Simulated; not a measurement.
# BeMoC4: what a guessed cell relaxes into, part 2 of 2

The task: take a trial cell of BeMoC4 to zero force and stress.

DFT PBE, scalar-relativistic, plane waves, PAW. Earlier steps stand in the parts before.

### 4 Another rough relaxation

The end of the coarse run is made exact in the group found at a tolerance of 0.06 Å and reduced to its primitive cell.

Contents of input.yaml:

```yaml
crystal:
  lattice:
    - [0.0, 2.9808797334, 2.9808797334]
    - [2.9808797334, 0.0, 2.9808797334]
    - [2.9808797334, 2.9808797334, 0.0]
  atoms:
    - { symbol: Be, position: [0.75, 0.75, 0.75] }
    - { symbol: Mo, position: [0.0, 0.0, 0.0] }
    - { symbol: C, position: [0.3459365937, 0.9621902189, 0.3459365937] }
    - { symbol: C, position: [0.3459365937, 0.3459365937, 0.3459365937] }
    - { symbol: C, position: [0.9621902189, 0.3459365937, 0.3459365937] }
    - { symbol: C, position: [0.3459365937, 0.3459365937, 0.9621902189] }
basis:
  ecutwfc: 420
kpoints:
  mp_grid: { grid: [6, 6, 6] }
hamiltonian:
  xc: pbe
scf:
  occupations: { method: gaussian, width: 0.1 }
  lower_state_search: "off"
output:
  forces: true
  stress: true
  eigenvalues: true
relax:
  adjacent_minimum: "off"
  f_tol: 0.04
  max_steps: 70
  cell: { stress_tol: 0.4 }
```

Started as:

```
$ dft run input.yaml --threads 1 --pin off --max-ram 2560MiB --backend cpu --events-out ev --progress --plain --runs-dir out
```

What it wrote (excerpt; [...] marks lines left out):

```text
[...]
relax step   4: F+E_penalty+E_count = -6038.98671485 eV  Δ(F+E_penalty+E_count) = +1.645e-3 eV  max|allowed force component| = 2.616e-2 eV/Å  Δτ_max = 0.0000 Å  P = +0.164 GPa  Ω = 52.352 Å³  stress off target by 1.64e-1 GPa  SCF on the basis re-selected at this cell (its energy is not [...]
SCF converged after 7 iterations
Free energy (F): -6038.986715 eV
[...]
E sigma→0 (E₀):  -6038.976446 eV
Entropy (-TS):   -0.020537 eV (-3.423 meV/atom)
Fermi energy:    13.642191 eV
[...]
--- Forces (eV/Å), atoms counted from 1 ---
  atom   1  Be     0.00000000    -0.00000000    -0.00000000
  atom   2  Mo    -0.00000000     0.00000000     0.00000000
  atom   3  C     -0.02616438     0.02616438    -0.02616438
  atom   4  C      0.02616438     0.02616438     0.02616438
  atom   5  C      0.02616438    -0.02616438    -0.02616438
[...]
[... band rows left out ...]
[...]
--- Relaxed structure (3 steps of the walk, 3 accepted, 1 SCFs on fresh bases) ---
  F+E_penalty+E_count = -6038.98671485 eV   max|allowed force component| = 2.616e-2 eV/Å   (the final SCF, on the basis selected at the relaxed cell)
  cell:  # Å, volume = 52.3522 Å³
    - [5.6049092361851485e-34, 2.9691688697097742, 2.9691688697097742]
    - [2.9691688697097742, -4.8406034312508105e-34, 2.9691688697097742]
    - [2.9691688697097742, 2.9691688697097742, -1.452181029375243e-33]
  atoms:
    - { symbol: Be, position: [0.7500000000000001, 0.7500000000000001, 0.7500000000000001] }
    - { symbol: Mo, position: [1.3639457175225415e-20, 1.3639457175225132e-20, -5.607332394259319e-20] }
    - { symbol: C, position: [0.34645340767298477, 0.960639776981046, 0.3464534076729848] }
    - { symbol: C, position: [0.34645340767298477, 0.34645340767298477, 0.34645340767298477] }
    - { symbol: C, position: [0.960639776981046, 0.34645340767298477, 0.3464534076729848] }
    - { symbol: C, position: [0.34645340767298477, 0.34645340767298477, 0.960639776981046] }
```

It took 4.3 s on 1 thread of Intel Xeon 6975P-C (Granite Rapids), shared host; peak memory 0.4 GiB.

### 5 Spin check on a coarse mesh

Contents of input.yaml:

```yaml
crystal:
  lattice:
    - [0.0, 2.9691688697, 2.9691688697]
    - [2.9691688697, 0.0, 2.9691688697]
    - [2.9691688697, 2.9691688697, 0.0]
  atoms:
    - { symbol: Be, position: [0.25, 0.25, 0.25] }
    - { symbol: Mo, position: [0.0, 0.0, 0.0], spin: 1.0 }
    - { symbol: C, position: [0.039360223, 0.6535465923, 0.6535465923] }
    - { symbol: C, position: [0.6535465923, 0.039360223, 0.6535465923] }
    - { symbol: C, position: [0.6535465923, 0.6535465923, 0.039360223] }
    - { symbol: C, position: [0.6535465923, 0.6535465923, 0.6535465923] }
basis:
  ecutwfc: 420
kpoints:
  mp_grid: { grid: [6, 6, 6] }
hamiltonian:
  xc: pbe
scf:
  occupations: { method: gaussian, width: 0.1 }
  lower_state_search: "off"
output:
  forces: true
  stress: true
  eigenvalues: true
  populations: true
magnetization:
  spin_polarized: true
```

Started as:

```
$ dft run input.yaml --threads 1 --pin off --max-ram 2560MiB --backend cpu --events-out ev --progress --plain --runs-dir out
```

What it wrote (excerpt; [...] marks lines left out):

```text
[...]
SCF converged after 17 iterations
Magnetization: -0.0000 μB (16.0000 up, 16.0000 down)
Absolute magnetization: 0.0000 μB (∫|ρ↑−ρ↓|, with the PAW one-centre terms)
Spin contamination: 0.0000 ħ² per cell (⟨S²⟩ above its minimum at these occupations)
Per-site moments (μB) at R_I (Å): [(-2.5309769963802725e-6, 1.0434579654072582), (-5.099027321682848e-6, 1.0015785210911667), (1.5615714197769145e-7, 0.6682691554611743), (1.5615714190604475e-7, 0.6682691554611743), (1.5615714198064943e-7, 0.6682691554611743), (1.5615714198880447e-7, [...]
Free energy (F): -6038.986715 eV
[...]
E sigma→0 (E₀):  -6038.976446 eV
Entropy (-TS):   -0.020537 eV (-3.423 meV/atom)
Fermi energy:    13.642191 eV
[...]
--- Forces (eV/Å), atoms counted from 1 ---
  atom   1  Be    -0.00000000     0.00000000     0.00000000
  atom   2  Mo     0.00000000    -0.00000000     0.00000000
  atom   3  C     -0.02616483     0.02616483     0.02616483
  atom   4  C      0.02616483    -0.02616483     0.02616483
  atom   5  C      0.02616483     0.02616483    -0.02616483
  atom   6  C     -0.02616483    -0.02616483    -0.02616483
[...]
--- Stress (GPa, compression-positive) ---
        0.163625       0.000000       0.000000
       -0.000000       0.163625      -0.000000
        0.000000      -0.000000       0.163625
  P = ⅓ Tr σ = 0.1636 GPa (1.636 kbar)
--- Band table (eV; the first three rows and the last of 32) ---
[... band rows left out ...]
[...]
--- Löwdin populations: 6 sites ---
  site symbol       q [e]    m [muB]
     0     Be      0.5995    -0.0000
     1     Mo     13.7457    -0.0000
     2      C      4.2868     0.0000
     3      C      4.2868     0.0000
     4      C      4.2868     0.0000
     5      C      4.2868     0.0000
  spilling = 0.015864 (of n_electrons = 32.000000)
```

Run time: 3.9 s. Hardware: 1 thread of Intel Xeon 6975P-C (Granite Rapids), shared host; peak memory 0.39 GiB.

Per atom:

```
atom  Löwdin electrons
 Be1              0.60
 Mo2             13.75
  C3              4.29
  C4              4.29
  C5              4.29
  C6              4.29
```

The Löwdin counts miss 0.51 of the 32 electrons, which the atomic orbitals do not span, so they are no charges.

The same cell is solved with trial moments on Mo. The largest site moment that stays is 0.00 μB and the cell's total 0.00 μB. The workflow keeps spin only above 0.25 μB on a site, so the next run goes without spin.

### 6 Full relaxation

The end of the coarse run is made exact in the group found at a tolerance of 0.06 Å and reduced to its primitive cell.

Changes to input.yaml since step 5:

```diff
@@ -7,3 +7,3 @@
     - { symbol: Be, position: [0.25, 0.25, 0.25] }
-    - { symbol: Mo, position: [0.0, 0.0, 0.0], spin: 1.0 }
+    - { symbol: Mo, position: [0.0, 0.0, 0.0] }
     - { symbol: C, position: [0.039360223, 0.6535465923, 0.6535465923] }
@@ -15,3 +15,3 @@
 kpoints:
-  mp_grid: { grid: [6, 6, 6] }
+  mp_grid: { grid: [12, 12, 12] }
 hamiltonian:
@@ -20,3 +20,2 @@
   occupations: { method: gaussian, width: 0.1 }
-  lower_state_search: "off"
 output:
@@ -25,4 +24,6 @@
   eigenvalues: true
-  populations: true
-magnetization:
-  spin_polarized: true
+relax:
+  adjacent_minimum: "off"
+  f_tol: 0.01
+  max_steps: 80
+  cell: { stress_tol: 0.05 }
```

Started as:

```
$ dft run input.yaml --threads 1 --pin off --max-ram 2560MiB --backend cpu --events-out ev --progress --plain --runs-dir out
```

What it wrote:

```text
Warning: RAYON_NUM_THREADS=1 ignored (pool sized by the plan → 1); use --threads N
[... 10 set-up lines as earlier in the session ...]
Crystal: 6 atoms, lattice volume = 52.352 Å³
Basis set: ecut = 420 eV, 965 PW (Γ), exchange–correlation on 60×60×60 points (8 copies of the dense FFT grid, shifted against one another)
Bands: 22, of which v1, the nominal top of the filled ones, is band 16 counted from 1 (15 counted from 0)
[... 1 set-up line as earlier in the session ...]
Space group: F-43m (ITA 216), of the structure as read, at distance tolerance 3.7e-5 Å
k-points: 72 of 1728 (time reversal used)
[... 10 set-up lines as earlier in the session ...]
SCF iter   1: F=—  HF=-6039.058094 eV  |F-HF|=—  |Δ(HF+E_count)|=         —  Δρ=2.31e-2  dr2=4.69e-1  ethr=1.77e-3  ⟨swp⟩=5.3  Hψ=7534  notcnv=0
preconditioner: auto → Kerker (q_TF=auto, 2.513 Å⁻¹)  [metal: Δε(μ)=0.010 eV  Ē_g=9.515 eV  σ=0.100 eV  W_gap=0.05  n_scr=14 (ndim 8)  ℏωp=25.1 eV  f_vac=0.000  D(μ)=3.72/eV (n_scr^D=50)]
SCF iter   2: F=—  HF=-6039.001973 eV  |F-HF|=—  |Δ(HF+E_count)|=   5.61e-2  Δρ=1.06e-2  dr2=1.10e-1  ethr=1.46e-3  ⟨swp⟩=1.0  Hψ=2161  notcnv=0  defer=1
SCF iter   3: F=—  HF=-6038.985120 eV  |F-HF|=—  |Δ(HF+E_count)|=   1.69e-2  Δρ=1.40e-3  dr2=1.11e-3  ethr=3.44e-4  ⟨swp⟩=2.2  Hψ=1899  notcnv=0  defer=4
SCF iter   4: F=—  HF=-6038.984872 eV  |F-HF|=—  |Δ(HF+E_count)|=   2.48e-4  Δρ=2.91e-4  dr2=7.93e-5  ethr=3.46e-6  ⟨swp⟩=2.2  Hψ=2436  notcnv=0  defer=4
SCF iter   5: F=—  HF=-6038.984869 eV  |F-HF|=—  |Δ(HF+E_count)|=   2.80e-6  Δρ=7.19e-5  dr2=2.83e-6  ethr=2.48e-7  ⟨swp⟩=2.5  Hψ=2226  notcnv=0  defer=62
SCF iter   6: F=—  HF=-6038.984869 eV  |F-HF|=—  |Δ(HF+E_count)|=   1.78e-7  Δρ=2.17e-5  dr2=2.57e-7  ethr=8.84e-9  ⟨swp⟩=2.5  Hψ=2324  notcnv=0  defer=63
SCF iter   7: F=-6038.984869 eV  HF=-6038.984869 eV  |F-HF|=1.33e-9  |Δ(HF+E_count)|=   4.41e-8  Δρ=4.09e-6  dr2=7.87e-9  ethr=3.13e-10  ⟨swp⟩=8.6  Hψ=6106  notcnv=0
SCF 1 converged in 7 iterations: F = -6038.984869 eV  dr2 = 7.87e-9
relax step   1: F+E_penalty+E_count = -6038.98486921 eV  Δ(F+E_penalty+E_count) = +0.000e0 eV  max|allowed force component| = 5.442e-2 eV/Å  Δτ_max = 0.0000 Å  P = +0.456 GPa  Ω = 52.352 Å³  (7 SCF iters, dr2 threshold 1.00e-7 eV, accepted)
Crystal: 6 atoms, lattice volume = 52.388 Å³
[... 2 set-up lines as earlier in the session ...]
iter 1 solved again at ethr=2.31e-7 eV; its pass at ethr=3.10e-3 eV (dr2=7.39e-5 eV) is discarded
SCF iter   1: F=—  HF=-6038.985032 eV  |F-HF|=—  |Δ(HF+E_count)|=         —  Δρ=2.89e-4  dr2=7.58e-5  ethr=2.31e-7  ⟨swp⟩=1.2  Hψ=7756  notcnv=0
preconditioner: auto → Kerker (q_TF=auto, 2.513 Å⁻¹)  [metal: Δε(μ)=0.003 eV  Ē_g=9.414 eV  σ=0.100 eV  W_gap=0.02  n_scr=14 (ndim 8)  ℏωp=25.1 eV  f_vac=0.000  D(μ)=4.16/eV (n_scr^D=58)]
SCF iter   2: F=—  HF=-6038.985027 eV  |F-HF|=—  |Δ(HF+E_count)|=   5.09e-6  Δρ=1.57e-4  dr2=2.34e-5  ethr=2.31e-7  ⟨swp⟩=1.0  Hψ=1584  notcnv=0
iter 3 did not close the SCF: its close was put off for the readings that it lacked (scf_convergence_deferred on its scf_iter line)
SCF iter   3: F=-6038.985021 eV  HF=-6038.985021 eV  |F-HF|=7.72e-8  |Δ(HF+E_count)|=   5.54e-6  Δρ=1.43e-5  dr2=1.39e-7  ethr=7.30e-8  ⟨swp⟩=2.6  Hψ=2393  notcnv=0
iter 4 did not close the SCF: its close was put off for the readings that it lacked (scf_convergence_deferred on its scf_iter line)
SCF iter   4: F=-6038.985021 eV  HF=-6038.985021 eV  |F-HF|=1.18e-10  |Δ(HF+E_count)|=   1.63e-8  Δρ=3.61e-6  dr2=3.62e-9  ethr=4.36e-10  ⟨swp⟩=2.0  Hψ=2387  notcnv=0
iter 5 did not close the SCF: its close was put off for the readings that it lacked (scf_convergence_deferred on its scf_iter line)
SCF iter   5: F=-6038.985021 eV  HF=-6038.985021 eV  |F-HF|=7.28e-11  |Δ(HF+E_count)|=  5.96e-10  Δρ=6.65e-7  dr2=3.15e-10  ethr=1.13e-11  ⟨swp⟩=2.7  Hψ=2742  notcnv=0
SCF iter   6: F=-6038.985021 eV  HF=-6038.985021 eV  |F-HF|=7.28e-12  |Δ(HF+E_count)|=    0.00e0  Δρ=1.85e-7  dr2=2.67e-11  ethr=1.00e-12  ⟨swp⟩=1.0  Hψ=4209  notcnv=0
SCF 2 converged in 6 iterations: F = -6038.985021 eV  dr2 = 2.67e-11
relax step   2: F+E_penalty+E_count = -6038.98502103 eV  Δ(F+E_penalty+E_count) = -1.518e-4 eV  max|allowed force component| = 3.893e-2 eV/Å  Δτ_max = 0.0005 Å  P = +0.254 GPa  Ω = 52.388 Å³  energy of the carried Pulay correction = -9.100e-5 eV  (6 SCF iters, dr2 threshold 5.20e-7 eV, accepted)
Crystal: 6 atoms, lattice volume = 52.381 Å³
iter 1 solved again at ethr=1.18e-6 eV; its pass at ethr=3.10e-3 eV (dr2=3.79e-4 eV) is discarded
SCF iter   1: F=—  HF=-6038.985374 eV  |F-HF|=—  |Δ(HF+E_count)|=         —  Δρ=7.00e-4  dr2=4.09e-4  ethr=1.18e-6  ⟨swp⟩=1.4  Hψ=7771  notcnv=0
preconditioner: auto → Kerker (q_TF=auto, 2.513 Å⁻¹)  [metal: Δε(μ)=0.010 eV  Ē_g=9.405 eV  σ=0.100 eV  W_gap=0.06  n_scr=14 (ndim 8)  ℏωp=25.1 eV  f_vac=0.000  D(μ)=4.18/eV (n_scr^D=58)]
SCF iter   2: F=—  HF=-6038.985312 eV  |F-HF|=—  |Δ(HF+E_count)|=   6.27e-5  Δρ=3.76e-4  dr2=1.25e-4  ethr=1.18e-6  ⟨swp⟩=1.0  Hψ=1584  notcnv=0
SCF iter   3: F=—  HF=-6038.985285 eV  |F-HF|=—  |Δ(HF+E_count)|=   2.69e-5  Δρ=3.16e-5  dr2=7.33e-7  ethr=3.90e-7  ⟨swp⟩=2.2  Hψ=2250  notcnv=0
iter 4 did not close the SCF: its close was put off for the readings that it lacked (scf_convergence_deferred on its scf_iter line)
SCF iter   4: F=-6038.985285 eV  HF=-6038.985285 eV  |F-HF|=2.17e-9  |Δ(HF+E_count)|=   9.97e-8  Δρ=8.16e-6  dr2=1.55e-8  ethr=2.29e-9  ⟨swp⟩=2.0  Hψ=2440  notcnv=0
iter 5 did not close the SCF: its close was put off for the readings that it lacked (scf_convergence_deferred on its scf_iter line)
SCF iter   5: F=-6038.985285 eV  HF=-6038.985285 eV  |F-HF|=3.55e-10  |Δ(HF+E_count)|=   2.98e-9  Δρ=1.51e-6  dr2=1.33e-9  ethr=4.84e-11  ⟨swp⟩=1.8  Hψ=2045  notcnv=0
SCF iter   6: F=-6038.985285 eV  HF=-6038.985285 eV  |F-HF|=1.82e-11  |Δ(HF+E_count)|=  6.55e-11  Δρ=3.05e-7  dr2=6.40e-11  ethr=4.17e-12  ⟨swp⟩=1.2  Hψ=4420  notcnv=0
SCF 3 converged in 6 iterations: F = -6038.985285 eV  dr2 = 6.40e-11
relax step   3: F+E_penalty+E_count = -6038.98528468 eV  Δ(F+E_penalty+E_count) = -2.637e-4 eV  max|allowed force component| = 3.339e-4 eV/Å  Δτ_max = 0.0019 Å  P = +0.019 GPa  Ω = 52.381 Å³  energy of the carried Pulay correction = -7.256e-5 eV  (6 SCF iters, dr2 threshold 1.61e-7 eV, accepted)
Initial wavefunctions: pseudopotential atomic-orbital guess (no wavefunctions were taken with the density)
iter 1 solved again at ethr=4.34e-7 eV; its pass at ethr=3.10e-3 eV (dr2=1.39e-4 eV) is discarded
SCF iter   1: F=—  HF=-6038.985389 eV  |F-HF|=—  |Δ(HF+E_count)|=         —  Δρ=4.30e-6  dr2=1.98e-9  ethr=4.34e-7  ⟨swp⟩=3.0  Hψ=11504  notcnv=0
eigensolver tolerance schedule: the retry pair's looser diagonalisation over-reported the residual by 70234.50 of it (diagonalisation noise at an unbounded share of the residual, at the tolerance the schedule requests for it); recorded, not acted on — ethr = c·dr2/N_el stays at c = 1.0e-1
preconditioner: auto → Kerker (q_TF=auto, 2.513 Å⁻¹)  [metal: Δε(μ)=0.010 eV  Ē_g=9.408 eV  σ=0.100 eV  W_gap=0.05  n_scr=14 (ndim 8)  ℏωp=25.1 eV  f_vac=0.000  D(μ)=4.17/eV (n_scr^D=58)]
SCF iter   2: F=—  HF=-6038.985395 eV  |F-HF|=—  |Δ(HF+E_count)|=   6.10e-6  Δρ=2.30e-6  dr2=4.99e-10  ethr=6.17e-12  ⟨swp⟩=3.5  Hψ=3897  notcnv=0
iter 3 did not close the SCF: its close was put off for the readings that it lacked (scf_convergence_deferred on its scf_iter line)
SCF iter   3: F=-6038.985395 eV  HF=-6038.985395 eV  |F-HF|=5.18e-11  |Δ(HF+E_count)|=  7.66e-10  Δρ=5.90e-7  dr2=3.07e-11  ethr=1.56e-12  ⟨swp⟩=2.2  Hψ=2294  notcnv=0
iter 4 did not close the SCF: its close was put off for the readings that it lacked (scf_convergence_deferred on its scf_iter line)
SCF iter   4: F=-6038.985395 eV  HF=-6038.985395 eV  |F-HF|=0.00e0  |Δ(HF+E_count)|=  5.55e-11  Δρ=9.27e-8  dr2=2.91e-12  ethr=1.00e-12  ⟨swp⟩=1.0  Hψ=1584  notcnv=0
iter 5 did not close the SCF: its close was put off for the readings that it lacked (scf_convergence_deferred on its scf_iter line)
SCF iter   5: F=-6038.985395 eV  HF=-6038.985395 eV  |F-HF|=1.82e-12  |Δ(HF+E_count)|=  1.82e-12  Δρ=1.37e-8  dr2=1.56e-13  ethr=1.00e-12  ⟨swp⟩=1.0  Hψ=1584  notcnv=0
iter 6 did not close the SCF: its close was put off for the readings that it lacked (scf_convergence_deferred on its scf_iter line)
SCF iter   6: F=-6038.985395 eV  HF=-6038.985395 eV  |F-HF|=1.82e-12  |Δ(HF+E_count)|=  3.64e-12  Δρ=5.04e-9  dr2=1.38e-14  ethr=1.00e-12  ⟨swp⟩=1.0  Hψ=1584  notcnv=0
SCF iter   7: F=-6038.985395 eV  HF=-6038.985395 eV  |F-HF|=9.09e-13  |Δ(HF+E_count)|=  1.82e-12  Δρ=2.48e-9  dr2=2.81e-15  ethr=1.00e-12  ⟨swp⟩=1.8  Hψ=3518  notcnv=0
SCF 4 converged in 7 iterations: F = -6038.985395 eV  dr2 = 2.81e-15
relax step   4: F+E_penalty+E_count = -6038.98539477 eV  Δ(F+E_penalty+E_count) = -1.101e-4 eV  max|allowed force component| = 3.114e-4 eV/Å  Δτ_max = 0.0000 Å  P = +0.022 GPa  Ω = 52.381 Å³  stress off target by 2.16e-2 GPa  SCF on the basis re-selected at this cell (its energy is not comparable with the rows above)  (7 SCF iters)
basis re-selected at this cell: Δ(F+E_penalty+E_count) = -1.101e-4 eV, ΔP = +0.003 GPa vs the last step (what re-selecting the basis moved, of the pressure what is left beyond the Pulay correction that the steps carried, after the strain that the cell walked since its last selection, with what the two solves' SCF thresholds leave and, on support functions, any second-order correction that the steps lacked; it is no measure of the basis error at this ecutwfc). This SCF's stress stands 2.16e-2 GPa from its target on what of the cell is left free (relax.cell.stress_tol is 5.00e-2 GPa) and its largest allowed force component is 3.11e-4 eV/Å (relax.f_tol is 1.00e-2 eV/Å): within both
SCF converged after 7 iterations
Free energy (F): -6038.985395 eV
Harris-Foulkes:  -6038.985395 eV  (|F-HF|=9.09e-13)
Internal energy: -6038.964530 eV  (E = F + TS)
E sigma→0 (E₀):  -6038.974962 eV
Entropy (-TS):   -0.020865 eV (-3.477 meV/atom)
Fermi energy:    13.602026 eV
--- Per-component energies (eV) ---
  E_band       = -72.303289
  E_kinetic    = 803.654162
  E_local      = -1463.383005  (includes V_loc(G=0)·N_el)
  E_nonlocal   = 258.272870
  E_hartree    = 490.033558
  E_xc         = -392.306456
  E_vxc        = -484.004554  (∫ρ·V_xc dr)
  E_paw        = -3653.758748  (= ΣΔE_a)
  E_vpaw       = -166.909931  (= ΣTr[D̂ρ^β])
  E_aug_tail   = 0.000054  (compensation charges beyond the density's cutoff)
  E_ewald      = -2081.476966
  E_smearing   = -0.020865  (= −TS)
  E_closure    = -0.000000  (closes the sum)
  Σ components = -6038.985395   (vs F -6038.985395, Δ=0.00e0)
--- Forces (eV/Å), atoms counted from 1 ---
  atom   1  Be    -0.00000000     0.00000000     0.00000000
  atom   2  Mo    -0.00000000    -0.00000000    -0.00000000
  atom   3  C      0.00031137    -0.00031137    -0.00031137
  atom   4  C     -0.00031137     0.00031137    -0.00031137
  atom   5  C     -0.00031137    -0.00031137     0.00031137
  atom   6  C      0.00031137     0.00031137     0.00031137
  max |Σ_I F_I| component: 3.75e-16 eV/Å
--- Stress (GPa, compression-positive) ---
        0.021590       0.000000       0.000000
        0.000000       0.021590       0.000000
        0.000000       0.000000       0.021590
  P = ⅓ Tr σ = 0.0216 GPa (0.216 kbar)
--- Band table (eV; the first three rows and the last of 72) ---
  k-point 0: bands = ["-48.0765", "-22.2094", "-22.2094", "-22.2094", "-7.5278", "2.9853", "2.9853", "2.9853", "4.0170", "8.0213", "8.0213", "9.5594", "9.5594", "9.5594", "13.6328", "13.6328", "13.6328", "15.1383", "16.4085", "16.4085", "18.4271", "18.4271"]
  k-point 1: bands = ["-48.0764", "-22.2123", "-22.2099", "-22.2099", "-7.5068", "2.6639", "2.9951", "2.9951", "4.3883", "7.9265", "7.9265", "9.5272", "9.7199", "9.7199", "13.3832", "13.6074", "13.6074", "15.3107", "16.2973", "16.2973", "18.4433", "18.4433"]
  k-point 2: bands = ["-48.0762", "-22.2201", "-22.2111", "-22.2111", "-7.4490", "2.1712", "3.0199", "3.0199", "4.9939", "7.7585", "7.7585", "9.4928", "10.0541", "10.0541", "12.8281", "13.5494", "13.5494", "15.7656", "16.0547", "16.0547", "18.4761", "18.4761"]
  k-point 71: bands = ["-48.0748", "-22.2446", "-22.2324", "-22.2253", "-7.1014", "1.6219", "2.0605", "2.8032", "6.9338", "7.4726", "8.2744", "9.8122", "9.9566", "12.2809", "12.3744", "13.6917", "13.9107", "13.9377", "14.4543", "15.6697", "17.5594", "18.2252"]
--- Relaxed structure (3 steps of the walk, 3 accepted, 1 SCFs on fresh bases) ---
  F+E_penalty+E_count = -6038.98539477 eV   max|allowed force component| = 3.114e-4 eV/Å   (the final SCF, on the basis selected at the relaxed cell)
  cell:  # Å, volume = 52.3807 Å³
    - [4.862895683894728e-33, 2.9697080066070285, 2.9697080066070285]
    - [2.9697080066070285, 4.2004973196183024e-33, 2.9697080066070285]
    - [2.9697080066070285, 2.9697080066070285, 5.146325753224546e-33]
  atoms:
    - { symbol: Be, position: [0.25, 0.25, 0.25] }
    - { symbol: Mo, position: [-8.05733940538379e-18, -8.07255413128949e-18, -8.121241254187734e-18] }
    - { symbol: C, position: [0.040058164830644616, 0.6533139450564518, 0.6533139450564518] }
    - { symbol: C, position: [0.6533139450564518, 0.040058164830644616, 0.6533139450564518] }
    - { symbol: C, position: [0.6533139450564518, 0.6533139450564518, 0.040058164830644616] }
    - { symbol: C, position: [0.6533139450564518, 0.6533139450564518, 0.6533139450564518] }
```

Wall time 16 s (1 thread of Intel Xeon 6975P-C (Granite Rapids), shared host); peak memory 0.46 GiB.

Relaxation path:

| step | energy from step 1 (eV/cell) | largest force component (eV/Å) | pressure (GPa) | volume (Å³) |
| --- | --- | --- | --- | --- |
| 1 | 0.0000 | 0.0544 | 0.46 | 52.35 |
| 2 | -0.0002 | 0.0389 | 0.25 | 52.39 |
| 3 | -0.0004 | 0.0003 | 0.02 | 52.38 |
| 4 | -0.0005 | 0.0003 | 0.02 | 52.38 |

Step 1 is the start. Step 4 repeats the geometry before it on a plane-wave basis chosen anew for that cell, so its energy need not be comparable with the rows above.

Lengths and angles in the start's conventional setting:

|  | before | after | change |
| --- | --- | --- | --- |
| a (Å) | 5.938 | 5.939 | 0.0 % |
| b (Å) | 5.938 | 5.939 | 0.0 % |
| c (Å) | 5.938 | 5.939 | 0.0 % |
| volume (Å³/atom) | 8.73 | 8.73 | +0.1 % |
| shortest distance (Å) | 1.620 | 1.624 | +0.3 % |
| space group (0.01 Å) | F-43m | F-43m | same |

The run keeps the 24 symmetry operations of the start, so it could not have lowered the symmetry.

### 7 Summary of results

What follows sums up all 2 parts. Changes of volume or cell count from the first structure of part 1.

| quantity | value |
| --- | --- |
| symmetry at the end (tolerance 0.05 Å) | space group F-43m (No. 216) |
| conventional cell | a = 5.939 Å, b = 5.939 Å, c = 5.939 Å, α = 90.00°, β = 90.00°, γ = 90.00° |
| volume | 8.73 Å³/atom |
| energy over the elements | +2.27 eV/atom |
| gap on the mesh | none (metal) |

In words: The space group F-43m (No. 216) is kept, and the volume per atom shrinks by 40.6 % from the first guess. With a positive formation energy it can't be a ground state. No finished test with a distortion of lower symmetry is shown, so the end may be a saddle point. Other magnetic orders were not searched.
